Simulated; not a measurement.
# CH7FSSi: the cost of one run

Computed with an electronic-structure code, Gaussian basis. Level: PBE0-D4, def2-SVP first, then def2-TZVP.

152 further runs of the same task are left out: 152 set aside as unsound or not needed.

**1. The system as given**

The guess: 11 atoms, charge 0, spin multiplicity 1.

Atoms are counted from 1 here; the program's logs count them from 0.

Bond lengths: Si1–S2 2.316 Å, Si1–H3 1.448 Å, Si1–H4 1.452 Å, Si1–C5 1.904 Å, S2–H6 1.520 Å, S2–H8 1.328 Å, C5–H9 1.086 Å, C5–H10 1.088 Å, C5–H11 1.088 Å. Angles: S2–Si1–H3 102.9°, S2–Si1–H4 104.7°, S2–Si1–C5 100.3°, H3–Si1–H4 127.4°, H3–Si1–C5 109.3°, H4–Si1–C5 108.6°, Si1–S2–H6 72.4°, Si1–S2–H8 95.7°, H6–S2–H8 91.7°, Si1–C5–H9 110.7°, Si1–C5–H10 112.3°, Si1–C5–H11 111.8°, H9–C5–H10 107.3°, H9–C5–H11 107.4°, H10–C5–H11 107.2°.

As a file:

```
Si   -0.4794    0.2555   -0.2627
S     0.6844   -1.7446   -0.1760
H    -0.6326    0.4784   -1.6857
H    -1.5329    0.1126    0.7257
C     0.8395    1.4453    0.4236
H    -0.6920   -2.0374   -0.7510
F    -1.8157   -1.5329   -1.0180
H     0.2872   -2.0743    1.0472
H     0.4684    2.4660    0.4315
H     1.1273    1.1979    1.4431
H     1.7458    1.4335   -0.1778
```

Distances that are to change: Si1–F7 2.36 Å, S2–H6 1.52 Å, Si1–S2 2.32 Å, H6–F7 1.26 Å.

**2. Constrained relaxation of the guess**

hold/in.yaml reads:

```yaml
crystal:
  periodic: [false, false, false]
  atoms:
    - {symbol: Si, position_ang: [-0.479400, 0.255500, -0.262700]}
    - {symbol: S, position_ang: [0.684400, -1.744600, -0.176000]}
    - {symbol: H, position_ang: [-0.632600, 0.478400, -1.685700]}
    - {symbol: H, position_ang: [-1.532900, 0.112600, 0.725700]}
    - {symbol: C, position_ang: [0.839500, 1.445300, 0.423600]}
    - {symbol: H, position_ang: [-0.692000, -2.037400, -0.751000]}
    - {symbol: F, position_ang: [-1.815700, -1.532900, -1.018000]}
    - {symbol: H, position_ang: [0.287200, -2.074300, 1.047200]}
    - {symbol: H, position_ang: [0.468400, 2.466000, 0.431500]}
    - {symbol: H, position_ang: [1.127300, 1.197900, 1.443100]}
    - {symbol: H, position_ang: [1.745800, 1.433500, -0.177800]}
basis:
  gaussian: {orbitals: def2-SVP}
hamiltonian: {xc: pbe0, dispersion: d4}
relax: {f_tol: 0.04, max_steps: 150, escape_saddle: false, constraints: [{distance: [0, 6]}, {distance: [1, 5]}, {distance: [0, 1]}, {distance: [5, 6]}]}
```

On the command line:

```bash
$ dft run in.yaml --threads 4 --pin off --events-out ev --progress --plain --max-ram 9574MiB
```

**Question.** How long does this run take on 4 threads of Intel Xeon at 2.50GHz, shared host?

About 26 s.
